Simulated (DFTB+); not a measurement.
# C4H6O3 (propylene carbonate) at DFTB2, part 2 of 2

DFTB+ 25.1. Earlier steps stand in the parts before.

### Step 3. The distorted shape

mol.xyz

```xyz
13

C     -0.093686    -1.984367     0.206708
C      0.565740    -0.140640     0.328700
C      0.432200     0.661070    -0.965550
O     -0.757550     1.410230    -0.769380
C     -1.068930     1.429610     0.543540
O     -1.942820     2.072800     1.019840
O     -0.246630     0.614460     1.231610
H      0.558764    -2.573477    -0.442272
H     -0.111556    -2.449667     1.192988
H     -1.105076    -2.006367    -0.206532
H      1.585500    -0.116070     0.716570
H      0.309690     0.029970    -1.846110
H      1.265650     1.350530    -1.122710
```

dftb_in.hsd

```
# DFTB2 energy and gradient
Geometry = xyzFormat {
  <<< "mol.xyz"
}
Hamiltonian = DFTB {
  SCC = Yes
  SlaterKosterFiles = Type2FileNames {
    Prefix = "slakos/"
    Separator = ""
    Suffix = ".spl"
    LowerCaseTypeName = Yes
  }
  MaxAngularMomentum {
    C = "p"
    O = "p"
    H = "s"
  }
  Charge = 0
  SCCTolerance = 1e-08
  MaxSCCIterations = 300
  Filling = Fermi {
    Temperature [Kelvin] = 300
  }
  SpinPolarisation = Colinear {
    UnpairedElectrons = 0
  }
  SpinConstants {
    ShellResolvedSpin = No
    C = -0.023
    O = -0.028
    H = -0.072
  }
}
Analysis {
  PrintForces = Yes
}
Options {
  WriteResultsTag = Yes
}
ParserOptions {
  ParserVersion = 14
}
```

Launch:

```bash
$ dftb+ > output.log
```

Log:

```text
|  DFTB+ development version (commit: a23bfb2)

Reading input file 'dftb_in.hsd'
Parser version: 14

--------------------------------------------------------------------------------
Reading SK-files:
./slakos/cc.spl
./slakos/co.spl
./slakos/ch.spl
./slakos/oo.spl
./slakos/oh.spl
./slakos/hh.spl
Done.

Processed input in HSD format written to 'dftb_pin.hsd'

Starting initialization...
--------------------------------------------------------------------------------
OpenMP threads:              1
Chosen random seed:          1190625561
Current stacksize:           unlimited
Mode:                        Static calculation
Self consistent charges:     Yes
SCC-tolerance:                 0.100000E-07
Max. scc iterations:                    300
Shell resolved Hubbard:      No
Spin polarisation:           Yes
Nr. of up electrons:            20.000000
Nr. of down electrons:          20.000000
Periodic boundaries:         No
Electronic solver:           Relatively robust
Mixer:                       Broyden mixer
Mixing parameter:                  0.200000
Nr. of chrg. vec. in memory:            300
Max. SCC-cycles:                        300
Electronic temperature:              0.950045E-03 H      0.258520E-01 eV
Initial charges:             Set automatically (system chrg:   0.000E+00)
Included shells:             C:  s, p
                             O:  s, p
                             H:  s
Spin coupling constants:     C   1(s)-1(s):  -0.230000E-01
                             C   1(s)-2(p):  -0.230000E-01
                             C   2(p)-1(s):  -0.230000E-01
                             C   2(p)-2(p):  -0.230000E-01
                             O   1(s)-1(s):  -0.280000E-01
                             O   1(s)-2(p):  -0.280000E-01
                             O   2(p)-1(s):  -0.280000E-01
                             O   2(p)-2(p):  -0.280000E-01
                             H   1(s)-1(s):  -0.720000E-01
Extra options:
                             Mulliken analysis
                             Force calculation
Force type                   original

--------------------------------------------------------------------------------

***  Geometry step: 0

 iSCC Total electronic   Diff electronic      SCC error
    1   -0.19503757E+02    0.00000000E+00    0.54759099E+00
    2   -0.19496685E+02   -0.19503757E+02    0.32560648E+00
    3   -0.19533310E+02    0.70722773E-02    0.17250559E+00
    4   -0.19545645E+02   -0.36625056E-01    0.33187431E-01
    5   -0.19545947E+02   -0.12335885E-01    0.14918614E-01
    6   -0.19546051E+02   -0.30187056E-03    0.25949215E-02
    7   -0.19546055E+02   -0.10369630E-03    0.37007822E-03
    8   -0.19546056E+02   -0.44399095E-05    0.18976559E-03
    9   -0.19546056E+02   -0.13966295E-06    0.17019554E-03
   10   -0.19546056E+02   -0.16619079E-07    0.15179891E-04
   11   -0.19546056E+02   -0.52021321E-08    0.75602976E-05
   12   -0.19546056E+02   -0.15817037E-09    0.19586553E-05
   13   -0.19546056E+02   -0.45762505E-10    0.87562992E-06
   14   -0.19546056E+02   -0.11119994E-11    0.49858800E-06
   15   -0.19546056E+02   -0.15631940E-12    0.64617585E-07
   16   -0.19546056E+02   -0.67501560E-13    0.26792923E-09

Total Energy:                      -19.0516950282 H         -518.4230 eV
Extrapolated to 0K:                -19.0516950282 H         -518.4230 eV
Total Mermin free energy:          -19.0516950282 H         -518.4230 eV
Force related energy:              -19.0516950282 H         -518.4230 eV

--------------------------------------------------------------------------------
--------------------------------------------------------------------------------
SCC                                    +       0.02 ( 88.4%)       0.04 ( 94.7%)
--------------------------------------------------------------------------------
Missing                                +       0.00 ( 11.6%)       0.00 (  5.3%)
Total                                  =       0.02 (100.0%)       0.04 (100.0%)
--------------------------------------------------------------------------------
```

detailed.out:

```text
Fermi distribution function

Calculation with static geometry

********************************************************************************
 iSCC Total electronic   Diff electronic      SCC error
   16   -0.19546056E+02   -0.67501560E-13    0.26792923E-09
********************************************************************************

 Total charge:     0.00000000

 Atomic gross charges (e)
 Atom           Charge
    1      -0.25740914
    2       0.08528054
    3       0.07101675
    4      -0.30324013
    5       0.73056566
    6      -0.47748891
    7      -0.28140191
    8       0.07293982
    9       0.08697843
   10       0.08275089
   11       0.06969365
   12       0.06330516
   13       0.05700919

Nr. of electrons (up):     20.00000000
Atom populations (up)
 Atom       Population
    1       2.12870457
    2       1.95735973
    3       1.96449162
    4       3.15162006
    5       1.63471717
    6       3.23874446
    7       3.14070096
    8       0.46353009
    9       0.45651078
   10       0.45862455
   11       0.46515318
   12       0.46834742
   13       0.47149541

l-shell populations (up)
 Atom Sh.   l       Population
    1   1   0       0.66732036
    1   2   1       1.46138421
    2   1   0       0.62634827
    2   2   1       1.33101145
    3   1   0       0.60111593
    3   2   1       1.36337570
    4   1   0       0.85539886
    4   2   1       2.29622120
    5   1   0       0.48744259
    5   2   1       1.14727458
    6   1   0       0.86397193
    6   2   1       2.37477253
    7   1   0       0.85765482
    7   2   1       2.28304613
    8   1   0       0.46353009
    9   1   0       0.45651078
   10   1   0       0.45862455
   11   1   0       0.46515318
   12   1   0       0.46834742
   13   1   0       0.47149541

Orbital populations (up)
 Atom Sh.   l   m       Population  Label
    1   1   0   0       0.66732036  s
    1   2   1  -1       0.46850199  p_y
    1   2   1   0       0.49925589  p_z
    1   2   1   1       0.49362634  p_x
    2   1   0   0       0.62634827  s
    2   2   1  -1       0.44944524  p_y
    2   2   1   0       0.43216371  p_z
    2   2   1   1       0.44940250  p_x
    3   1   0   0       0.60111593  s
    3   2   1  -1       0.45554297  p_y
    3   2   1   0       0.48491710  p_z
    3   2   1   1       0.42291563  p_x
    4   1   0   0       0.85539886  s
    4   2   1  -1       0.85602803  p_y
    4   2   1   0       0.71605943  p_z
    4   2   1   1       0.72413374  p_x
    5   1   0   0       0.48744259  s
    5   2   1  -1       0.39846377  p_y
    5   2   1   0       0.35812720  p_z
    5   2   1   1       0.39068362  p_x
    6   1   0   0       0.86397193  s
    6   2   1  -1       0.74822084  p_y
    6   2   1   0       0.90322923  p_z
    6   2   1   1       0.72332246  p_x
    7   1   0   0       0.85765482  s
    7   2   1  -1       0.73660765  p_y
    7   2   1   0       0.80658176  p_z
    7   2   1   1       0.73985672  p_x
    8   1   0   0       0.46353009  s
    9   1   0   0       0.45651078  s
   10   1   0   0       0.45862455  s
   11   1   0   0       0.46515318  s
   12   1   0   0       0.46834742  s
   13   1   0   0       0.47149541  s

Nr. of electrons (down):     20.00000000
Atom populations (down)
 Atom       Population
    1       2.12870457
    2       1.95735973
    3       1.96449162
    4       3.15162006
    5       1.63471717
    6       3.23874446
    7       3.14070096
    8       0.46353009
    9       0.45651078
   10       0.45862455
   11       0.46515318
   12       0.46834742
   13       0.47149541

l-shell populations (down)
 Atom Sh.   l       Population
    1   1   0       0.66732036
    1   2   1       1.46138421
    2   1   0       0.62634827
    2   2   1       1.33101145
    3   1   0       0.60111593
    3   2   1       1.36337570
    4   1   0       0.85539886
    4   2   1       2.29622120
    5   1   0       0.48744259
    5   2   1       1.14727458
    6   1   0       0.86397193
    6   2   1       2.37477253
    7   1   0       0.85765482
    7   2   1       2.28304613
    8   1   0       0.46353009
    9   1   0       0.45651078
   10   1   0       0.45862455
   11   1   0       0.46515318
   12   1   0       0.46834742
   13   1   0       0.47149541

Orbital populations (down)
 Atom Sh.   l   m       Population  Label
    1   1   0   0       0.66732036  s
    1   2   1  -1       0.46850199  p_y
    1   2   1   0       0.49925589  p_z
    1   2   1   1       0.49362634  p_x
    2   1   0   0       0.62634827  s
    2   2   1  -1       0.44944524  p_y
    2   2   1   0       0.43216371  p_z
    2   2   1   1       0.44940250  p_x
    3   1   0   0       0.60111593  s
    3   2   1  -1       0.45554297  p_y
    3   2   1   0       0.48491710  p_z
    3   2   1   1       0.42291563  p_x
    4   1   0   0       0.85539886  s
    4   2   1  -1       0.85602803  p_y
    4   2   1   0       0.71605943  p_z
    4   2   1   1       0.72413374  p_x
    5   1   0   0       0.48744259  s
    5   2   1  -1       0.39846377  p_y
    5   2   1   0       0.35812720  p_z
    5   2   1   1       0.39068362  p_x
    6   1   0   0       0.86397193  s
    6   2   1  -1       0.74822084  p_y
    6   2   1   0       0.90322923  p_z
    6   2   1   1       0.72332246  p_x
    7   1   0   0       0.85765482  s
    7   2   1  -1       0.73660765  p_y
    7   2   1   0       0.80658176  p_z
    7   2   1   1       0.73985672  p_x
    8   1   0   0       0.46353009  s
    9   1   0   0       0.45651078  s
   10   1   0   0       0.45862455  s
   11   1   0   0       0.46515318  s
   12   1   0   0       0.46834742  s
   13   1   0   0       0.47149541  s

Spin  up
Fermi level:                        -0.1340745228 H           -3.6484 eV
Band energy:                        -9.4920080941 H         -258.2907 eV
TS:                                  0.0000000000 H            0.0000 eV
Band free energy (E-TS):            -9.4920080941 H         -258.2907 eV
Extrapolated E(0K):                 -9.4920080941 H         -258.2907 eV
Input / Output electrons (up):     20.0000000000     20.0000000000

Spin  down
Fermi level:                        -0.1340745228 H           -3.6484 eV
Band energy:                        -9.4920080941 H         -258.2907 eV
TS:                                  0.0000000000 H            0.0000 eV
Band free energy (E-TS):            -9.4920080941 H         -258.2907 eV
Extrapolated E(0K):                 -9.4920080941 H         -258.2907 eV
Input / Output electrons (down):     20.0000000000     20.0000000000

Energy H0:                         -19.5869481035 H         -532.9880 eV
Energy SCC:                          0.0408924597 H            1.1127 eV
Energy SPIN:                         0.0000000000 H            0.0000 eV
Total Electronic energy:           -19.5460556438 H         -531.8752 eV
Repulsive energy:                    0.4943606156 H           13.4522 eV
Total energy:                      -19.0516950282 H         -518.4230 eV
Extrapolated to 0:                 -19.0516950282 H         -518.4230 eV
Total Mermin free energy:          -19.0516950282 H         -518.4230 eV
Force related energy:              -19.0516950282 H         -518.4230 eV

Non-constrained calculation

SCC converged

Total Forces
    1      0.014457598913      0.041730252214      0.000968002473
    2     -0.024814714415     -0.022741285570     -0.011172965362
    3     -0.003652304131     -0.026029470539      0.012678454351
    4     -0.006942977205      0.013452501639     -0.038095949697
    5     -0.007888887245      0.003473497409     -0.002138375690
    6     -0.026009538181      0.019748835554      0.015500863626
    7      0.022590850800     -0.035697586380      0.028054315655
    8      0.004320412533      0.004923006516     -0.001594372914
    9      0.002327417275      0.005519892538      0.004236035230
   10     -0.000304450046      0.006942417263     -0.000559031812
   11      0.012674080065     -0.011466692703      0.005135541737
   12      0.001144600086     -0.005236707198     -0.011421495287
   13      0.012097911551      0.005381339258     -0.001591022310

Maximal derivative component:        0.417303E-01 au

Dipole moment:    1.30541126   -0.93753363   -0.70563618 au
Dipole moment:    3.31802473   -2.38297299   -1.79354841 Debye
```

Wall time 0.12 s (1 thread of AMD EPYC 7R43 (Zen 3), shared host).

### Step 4. Outcome

What follows sums up all 2 parts.

Level: DFTB2.

| quantity | value |
| --- | --- |
| first shape: total energy | -19.10201 Eh |
| first shape: dipole moment | 4.77 D |
| first shape: HOMO energy | -6.00 eV |
| first shape: LUMO energy | 0.88 eV |
| first shape: HOMO–LUMO gap | 6.88 eV |
| first shape: largest force on an atom | 2.268 eV/Å |
| distorted shape: total energy | -19.05170 Eh |
| distorted shape: dipole moment | 4.46 D |
| distorted shape: HOMO energy | -6.15 eV |
| distorted shape: LUMO energy | -1.15 eV |
| distorted shape: HOMO–LUMO gap | 5.00 eV |
| distorted shape: largest force on an atom | 2.608 eV/Å |
| energy change with the C1–C2 bond stretched from 1.509 to 1.962 Å | 1.369 eV |

With the C1–C2 bond stretched from 1.509 to 1.962 Å the energy rises by 1.37 eV (32 kcal/mol). The first shape isn't relaxed at this level, so the change isn't measured from a minimum. The largest force (first shape) is 2.27 eV/Å: the shape isn't a stationary point for this species at this level. The dipole (first shape) comes from point charges on the atoms alone, without atomic dipoles, so it is partial. Mulliken charges (first shape) run from -0.48 on O6 to +0.73 on C5. The dipole (distorted shape) comes from point charges on the atoms alone, without atomic dipoles, so it is partial.
